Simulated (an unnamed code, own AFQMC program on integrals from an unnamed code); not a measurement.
# SiGeH₃ (doublet): AFQMC on the coupled-cluster ladder at distance Si1–Ge2 = 3.796 Å, cc-pVDZ, part 2 of 2

unnamed code, Gaussian basis, and an in-house AFQMC program on its integrals; all values are calculated; cc-pVDZ, frozen cores. Earlier steps stand in the parts before.

### Step 12. Phaseless AFQMC, CISD trial on UHF

It reads the integrals that the CCSD(T) run on this determinant wrote.

Launch:

```bash
$ afqmc ham --method phaseless --trial cisd --walkers 60 --populations 1 --least-time 40 --time-step 0.005 --steps-per-block 50 --equilibration-blocks 40 --max-blocks 300 --target-error 0.0008 --factor-cut 1e-05 --start spin_pure --seed 712 --release-times 0.24,0.51,0.99,1.62,2.4 --release-step 0.03 --release-every 4 --taylor-order 6
```

Output:

```text
orbitals 41  electrons 6 5  factors 301 of 644
reference energy -2365.88871532 Eh
CCSD correlation -0.19401728 Eh in 24 cycles, weight of the determinant in the CISD state 0.7324
energy of the start -2366.053421 Eh
 block  time / (1/Eh)  mean weight  energy / Eh
     1     0.250  1.0014  -2366.061253
     2     0.500  0.9985  -2366.067188
     3     0.750  0.9992  -2366.073249
     4     1.000  0.9985  -2366.077543
     5     1.250  1.0003  -2366.079974
     6     1.500  1.0010  -2366.084705
     7     1.750  1.0008  -2366.091626
     8     2.000  0.9993  -2366.093817
     9     2.250  1.0018  -2366.083394
    10     2.500  0.9977  -2366.084007
    11     2.750  1.0002  -2366.090049
    16     4.000  1.0003  -2366.089257
    21     5.250  1.0012  -2366.084967
    26     6.500  0.9993  -2366.090971
    31     7.750  1.0015  -2366.087244
    36     9.000  1.0008  -2366.087297
    41    10.250  0.9983  -2366.085225
    46    11.500  1.0007  -2366.084070
    51    12.750  0.9997  -2366.092943
    56    14.000  1.0000  -2366.089488
    61    15.250  0.9999  -2366.085598
    66    16.500  1.0007  -2366.085639
    71    17.750  1.0009  -2366.094913
    76    19.000  1.0015  -2366.089405
    81    20.250  1.0002  -2366.092773
    86    21.500  1.0008  -2366.084058
    91    22.750  0.9999  -2366.087956
    96    24.000  1.0020  -2366.090868
   101    25.250  0.9999  -2366.087417
   106    26.500  0.9993  -2366.086389
   111    27.750  0.9991  -2366.080493
   116    29.000  1.0005  -2366.087145
   121    30.250  1.0004  -2366.090478
   126    31.500  0.9973  -2366.090561
   131    32.750  0.9975  -2366.094313
   136    34.000  0.9992  -2366.077988
   141    35.250  1.0000  -2366.088387
   146    36.500  1.0012  -2366.089714
   151    37.750  1.0008  -2366.092003
   156    39.000  1.0015  -2366.095247
   161    40.250  1.0000  -2366.085176
   166    41.500  0.9994  -2366.089272
   171    42.750  0.9981  -2366.083881
   176    44.000  0.9995  -2366.088861
   181    45.250  1.0004  -2366.084818
   186    46.500  0.9982  -2366.086125
   191    47.750  0.9997  -2366.089220
   196    49.000  1.0013  -2366.085247
blocks merged  error / Eh  count
     1  0.000317  160
     2  0.000392  80
     4  0.000462  40
     8  0.000410  20
    16  0.000435  10
released: time / (1/Eh)  energy / Eh  error  mean overlap
  0.24  -2366.087811  0.000640  1.0052
  0.51  -2366.088652  0.000702  1.0068
  0.99  -2366.088803  0.000525  1.0103
  1.62  -2366.088963  0.000805  1.0109
  2.40  -2366.089781  0.001564  0.9663
energy -2366.087837 +/- 0.000462 Eh
```

Hardware: 1 thread of Arm Neoverse V2, shared host.

Energy -64384.5300 ± 0.0126 eV. Caveats: constraint bias not in the error.

### Step 13. Phaseless AFQMC, single-determinant trial on UHF

It reads the integrals that the CCSD(T) run on this determinant wrote.

Launch:

```bash
$ afqmc ham --method phaseless --trial hf --walkers 120 --populations 1 --least-time 40 --time-step 0.005 --steps-per-block 20 --equilibration-blocks 160 --max-blocks 600 --target-error 0.0024000000000000002 --factor-cut 1e-05 --start spin_pure --seed 3795 --taylor-order 6
```

Output:

```text
orbitals 41  electrons 6 5  factors 301 of 644
reference energy -2365.88871532 Eh
CCSD correlation -0.19401728 Eh in 24 cycles, weight of the determinant in the CISD state 0.7324
energy of the start -2365.892505 Eh
 block  time / (1/Eh)  mean weight  energy / Eh
     1     0.100  1.0024  -2365.922763
     2     0.200  1.0021  -2365.945285
     3     0.300  1.0012  -2365.963780
     4     0.400  1.0018  -2365.982673
     5     0.500  1.0009  -2365.998535
     6     0.600  1.0008  -2366.007526
     7     0.700  1.0006  -2366.012986
     8     0.800  1.0008  -2366.025196
     9     0.900  0.9997  -2366.028904
    10     1.000  0.9997  -2366.041749
    15     1.500  0.9990  -2366.048187
    29     2.900  1.0003  -2366.068948
    43     4.300  0.9993  -2366.083283
    57     5.700  0.9997  -2366.084065
    71     7.100  1.0009  -2366.070200
    85     8.500  0.9988  -2366.089959
    99     9.900  0.9994  -2366.080579
   113    11.300  1.0017  -2366.089618
   127    12.700  1.0001  -2366.072954
   141    14.100  0.9998  -2366.093667
   155    15.500  1.0011  -2366.068163
   169    16.900  1.0011  -2366.089047
   183    18.300  0.9998  -2366.097326
   197    19.700  0.9986  -2366.095896
   211    21.100  0.9990  -2366.080054
   225    22.500  0.9988  -2366.090933
   239    23.900  1.0020  -2366.085321
   253    25.300  0.9990  -2366.076198
   267    26.700  0.9995  -2366.086335
   281    28.100  0.9986  -2366.083346
   295    29.500  1.0001  -2366.083224
   309    30.900  0.9989  -2366.086555
   323    32.300  0.9998  -2366.085947
   337    33.700  0.9991  -2366.082241
   351    35.100  0.9998  -2366.091254
   365    36.500  0.9990  -2366.093409
   379    37.900  0.9997  -2366.102510
   393    39.300  1.0005  -2366.096583
   407    40.700  1.0000  -2366.091482
   421    42.100  1.0000  -2366.102966
   435    43.500  0.9992  -2366.087168
   449    44.900  0.9986  -2366.062728
   463    46.300  1.0019  -2366.085328
   477    47.700  1.0006  -2366.092782
   491    49.100  1.0007  -2366.103442
   505    50.500  0.9925  -2366.078685
   519    51.900  0.9988  -2366.081060
   533    53.300  1.0012  -2366.084327
   547    54.700  1.0007  -2366.089294
blocks merged  error / Eh  count
     1  0.000497  400
     2  0.000666  200
     4  0.000853  100
     8  0.001099  50
    16  0.001260  25
    32  0.001424  12
energy -2366.090312 +/- 0.001260 Eh
```

Energy -64384.5974 ± 0.0343 eV. Caveats: constraint bias not in the error.

### Step 14. AFQMC on the ladder

On the ROHF determinant, counted from CCSD(T) (a yardstick, not exact):

```csv
level,energy (eV),from CCSD(T) (kcal/mol),statistical error (kcal/mol)
HF,-64378.8974,+129.60,
MP2,-64383.0888,+32.94,
CCSD,-64384.4003,+2.70,
CCSD(T),-64384.5173,0.00,
"Phaseless AFQMC, CISD trial, step 0.005, 60 walkers",-64384.5688,-1.19,0.25
```

On the UHF determinant, counted from CCSD(T) (a yardstick, not exact):

```csv
level,energy (eV),from CCSD(T) (kcal/mol),statistical error (kcal/mol)
HF,-64379.1116,+124.40,
MP2,-64382.9627,+35.59,
CCSD,-64384.3911,+2.65,
CCSD(T),-64384.5060,0.00,
"Phaseless AFQMC, CISD trial, step 0.005, 60 walkers",-64384.5300,-0.55,0.29
"Phaseless AFQMC, single-determinant trial, step 0.005, 120 walkers",-64384.5974,-2.11,0.79
```

The functionals' totals stand on their own zeros and serve differences with other points: PBE -64426.857 eV; r2SCAN -64438.266 eV; PBE0 -64428.907 eV; B3LYP -64441.626 eV; wB97M-V -64435.580 eV; B2PLYP -64424.569 eV.

### Step 15. What came out

What follows sums up all 2 parts.

```
                                                     quantity                  value
             Phaseless AFQMC, CISD trial on ROHF from CCSD(T)  -1.19 ± 0.25 kcal/mol
              Phaseless AFQMC, CISD trial on UHF from CCSD(T)  -0.55 ± 0.29 kcal/mol
Phaseless AFQMC, single-determinant trial on UHF from CCSD(T)  -2.11 ± 0.79 kcal/mol
```

On ROHF the phaseless walk with the CISD trial lies -1.19 kcal/mol from CCSD(T), 5 times its error bar. On UHF the phaseless walk with the CISD trial lies -0.55 kcal/mol from CCSD(T), within three error bars. Error bars are statistical and leave out the constraint, the time step and what remains of the start.
